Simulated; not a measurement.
# Si started on a Zn site in wurtzite ZnO, 96 atoms, charge +2

How does the host give way around this defect, what does it cost to form, and which levels does it put into the gap? The levels of theory are PBEsol, HSE06 and r²SCAN.

Method: density functional theory, PAW datasets, plane waves.

## (1) The system as built

96 atoms (47 Zn, 48 O, 1 Si); a = 9.690 Å, b = 11.189 Å, c = 10.429 Å, α = 90.00°, β = 90.00°, γ = 90.00°. All atoms were shaken off their sites by about 0.02 Å along each axis; atoms next to an added one may be pushed further to make room. Defect site 1: (0.500, 0.417, 0.499).

The runs, in order: (2) PBEsol relaxation at the single k point (¼, ¼, ¼), on 1 × NVIDIA GB200 with 8 threads of Arm Neoverse-V2; (3) HSE06 single point at the single k point (¼, ¼, ¼), on 1 × NVIDIA GB200 with 8 threads of Arm Neoverse-V2; (4) r²SCAN single point at the single k point (¼, ¼, ¼), on 1 × NVIDIA GB200 with 8 threads of Arm Neoverse-V2.

## (2) Relaxation of the positions (PBEsol)

Contents of in.yaml:

```yaml
crystal:
  lattice:
    - [9.689772, 0.000000, 0.000000]
    - [0.000000, 11.188785, 0.000000]
    - [0.000000, 0.000000, 10.429038]
  atoms:
    - { symbol: Zn, position: [0.164512, 0.084035, 0.250238] }
    - { symbol: Zn, position: [0.166113, 0.081952, 0.749052] }
    - { symbol: Zn, position: [0.998597, 0.333268, 0.251814] }
    - { symbol: Zn, position: [0.000089, 0.334896, 0.748671] }
    - { symbol: Zn, position: [0.499160, 0.081627, 0.253611] }
    - { symbol: Zn, position: [0.500495, 0.086012, 0.749869] }
    - { symbol: Zn, position: [0.334264, 0.334110, 0.247290] }
    - { symbol: Zn, position: [0.334662, 0.332831, 0.749906] }
    - { symbol: Zn, position: [0.165643, 0.585707, 0.248430] }
    - { symbol: Zn, position: [0.166535, 0.585738, 0.750521] }
    - { symbol: Zn, position: [0.997328, 0.832843, 0.249296] }
    - { symbol: Zn, position: [0.001802, 0.831331, 0.753360] }
    - { symbol: Zn, position: [0.835661, 0.087028, 0.247061] }
    - { symbol: Zn, position: [0.835964, 0.086689, 0.750375] }
    - { symbol: Zn, position: [0.666277, 0.330813, 0.248409] }
    - { symbol: Zn, position: [0.667312, 0.333886, 0.749956] }
    - { symbol: Zn, position: [0.499458, 0.584377, 0.247131] }
    - { symbol: Zn, position: [0.502229, 0.582612, 0.749090] }
    - { symbol: Zn, position: [0.335414, 0.835310, 0.252716] }
    - { symbol: Zn, position: [0.335547, 0.834996, 0.747539] }
    - { symbol: Zn, position: [0.829616, 0.580185, 0.252544] }
    - { symbol: Zn, position: [0.831627, 0.585186, 0.746313] }
    - { symbol: Zn, position: [0.663288, 0.832116, 0.251334] }
    - { symbol: Zn, position: [0.666556, 0.833068, 0.749544] }
    - { symbol: Zn, position: [0.998362, 0.163840, 0.496778] }
    - { symbol: Zn, position: [0.000065, 0.167428, 0.999472] }
    - { symbol: Zn, position: [0.330996, 0.167740, 0.497473] }
    - { symbol: Zn, position: [0.334143, 0.164681, 0.999301] }
    - { symbol: Zn, position: [0.167570, 0.419446, 0.501135] }
    - { symbol: Zn, position: [0.168852, 0.415736, 0.998588] }
    - { symbol: Zn, position: [0.998090, 0.666849, 0.499365] }
    - { symbol: Zn, position: [0.999429, 0.664143, 0.000793] }
    - { symbol: Zn, position: [0.664974, 0.167373, 0.501010] }
    - { symbol: Zn, position: [0.666604, 0.167548, 0.000357] }
    - { symbol: Zn, position: [0.498884, 0.416899, 0.999073] }
    - { symbol: Zn, position: [0.329864, 0.664175, 0.502917] }
    - { symbol: Zn, position: [0.333880, 0.667345, 0.997905] }
    - { symbol: Zn, position: [0.168415, 0.917878, 0.499358] }
    - { symbol: Zn, position: [0.168861, 0.916452, 0.998315] }
    - { symbol: Zn, position: [0.831605, 0.415204, 0.502785] }
    - { symbol: Zn, position: [0.831168, 0.420190, 0.001777] }
    - { symbol: Zn, position: [0.668429, 0.665453, 0.498325] }
    - { symbol: Zn, position: [0.662384, 0.667200, 0.997594] }
    - { symbol: Zn, position: [0.500765, 0.917939, 0.497326] }
    - { symbol: Zn, position: [0.494624, 0.914922, 0.997198] }
    - { symbol: Zn, position: [0.830321, 0.915902, 0.501307] }
    - { symbol: Zn, position: [0.829903, 0.916852, 0.996519] }
    - { symbol: O, position: [0.004535, 0.166805, 0.188065] }
    - { symbol: O, position: [0.997479, 0.164520, 0.693939] }
    - { symbol: O, position: [0.329939, 0.168048, 0.188545] }
    - { symbol: O, position: [0.334078, 0.165573, 0.688157] }
    - { symbol: O, position: [0.166286, 0.416571, 0.187620] }
    - { symbol: O, position: [0.165006, 0.417759, 0.688026] }
    - { symbol: O, position: [0.002932, 0.668962, 0.188907] }
    - { symbol: O, position: [0.000271, 0.667320, 0.688186] }
    - { symbol: O, position: [0.666270, 0.166405, 0.191897] }
    - { symbol: O, position: [0.667758, 0.169085, 0.686572] }
    - { symbol: O, position: [0.504572, 0.418005, 0.186644] }
    - { symbol: O, position: [0.503255, 0.416916, 0.687116] }
    - { symbol: O, position: [0.334594, 0.668325, 0.187766] }
    - { symbol: O, position: [0.333697, 0.662775, 0.688888] }
    - { symbol: O, position: [0.168093, 0.913935, 0.187785] }
    - { symbol: O, position: [0.166774, 0.918010, 0.689726] }
    - { symbol: O, position: [0.833541, 0.413366, 0.187868] }
    - { symbol: O, position: [0.833817, 0.414474, 0.689225] }
    - { symbol: O, position: [0.667598, 0.666697, 0.186349] }
    - { symbol: O, position: [0.667622, 0.671466, 0.684802] }
    - { symbol: O, position: [0.501793, 0.917041, 0.186780] }
    - { symbol: O, position: [0.499057, 0.917381, 0.690092] }
    - { symbol: O, position: [0.833481, 0.917438, 0.188267] }
    - { symbol: O, position: [0.829167, 0.918495, 0.689856] }
    - { symbol: O, position: [0.166444, 0.085212, 0.436352] }
    - { symbol: O, position: [0.166597, 0.087371, 0.940911] }
    - { symbol: O, position: [0.999619, 0.332834, 0.437226] }
    - { symbol: O, position: [0.002077, 0.334035, 0.939035] }
    - { symbol: O, position: [0.503815, 0.083683, 0.439493] }
    - { symbol: O, position: [0.497755, 0.079756, 0.937131] }
    - { symbol: O, position: [0.331992, 0.332982, 0.441865] }
    - { symbol: O, position: [0.332325, 0.333444, 0.938876] }
    - { symbol: O, position: [0.166907, 0.582836, 0.439616] }
    - { symbol: O, position: [0.167721, 0.585870, 0.941736] }
    - { symbol: O, position: [0.002027, 0.832161, 0.437787] }
    - { symbol: O, position: [0.997823, 0.833358, 0.938057] }
    - { symbol: O, position: [0.835399, 0.081752, 0.435148] }
    - { symbol: O, position: [0.833392, 0.084354, 0.937884] }
    - { symbol: O, position: [0.669579, 0.335589, 0.436517] }
    - { symbol: O, position: [0.667678, 0.329502, 0.936238] }
    - { symbol: O, position: [0.500581, 0.582389, 0.436557] }
    - { symbol: O, position: [0.498882, 0.583407, 0.938521] }
    - { symbol: O, position: [0.333540, 0.834043, 0.434335] }
    - { symbol: O, position: [0.333531, 0.836510, 0.937502] }
    - { symbol: O, position: [0.833236, 0.582203, 0.440030] }
    - { symbol: O, position: [0.832552, 0.582458, 0.938065] }
    - { symbol: O, position: [0.665156, 0.835344, 0.439501] }
    - { symbol: O, position: [0.663124, 0.830767, 0.939612] }
    - { symbol: Si, position: [0.498530, 0.420255, 0.498064] }
  symmetry: { detect: false }
kpoints:
  mp_grid: { grid: [1, 1, 1], shift: [0.25, 0.25, 0.25] }
hamiltonian:
  xc: pbesol
total_charge: 2
scf:
  occupations: { method: fermi_dirac, width: 0.01 }
relax:
  f_tol: 0.03
  max_steps: 80
  escape_saddle: false
  adjacent_minimum: "off"
output:
  forces: true
  eigenvalues: true
  populations: true
  charged_corrections: { epsilon: 8.3 }
```

Launch:

```
dft run in.yaml --threads 8 --pin off --max-ram 118750MiB --runs-dir r --events-out ev --progress --plain --backend cuda --devices 0, --max-vram 170GiB
```

The runs that follow: HSE06 on the final geometry; r²SCAN on the same atoms.

Q: Predict the outcome of this session. Wanted: for each run, formation energy; host gap; top filled to lowest empty.

**Answer**, as computed:

```
             level         time  formation energy (eV)  host gap (eV)  top filled to lowest empty (eV)
PBEsol, relaxation    6 s (GPU)                  -4.51           0.69                             1.70
             HSE06   36 s (GPU)                  -6.84           2.55                             3.41
            r²SCAN  4.9 s (GPU)                  -4.86           1.23                             2.15
```

| quantity | value |
| --- | --- |
| relaxation | 6 recorded steps, 4.70 eV gained |
| largest shift | 0.32 Å (O86) |

Relaxation gains 4.70 eV, with shifts up to 0.32 Å (O86). The formation energy at E_F = VBM goes from -4.51 eV (PBEsol) to -6.84 eV (HSE06), as the host gap goes from 0.69 to 2.55 eV. The reservoirs are the elements' reference phases; where the defect changes the composition, the value depends on that choice. r²SCAN shows no level inside the gap that the count of atoms sharing it marks as tightly localised. The price of HSE06 is about 7.3 times the time of r²SCAN here. The host's edges were read at Γ, so band-like levels at this k point need not coincide with them. Finite-cell errors of some tenths of an eV remain in such numbers. The dielectric constant of 8.3 in the correction is an assumed value.
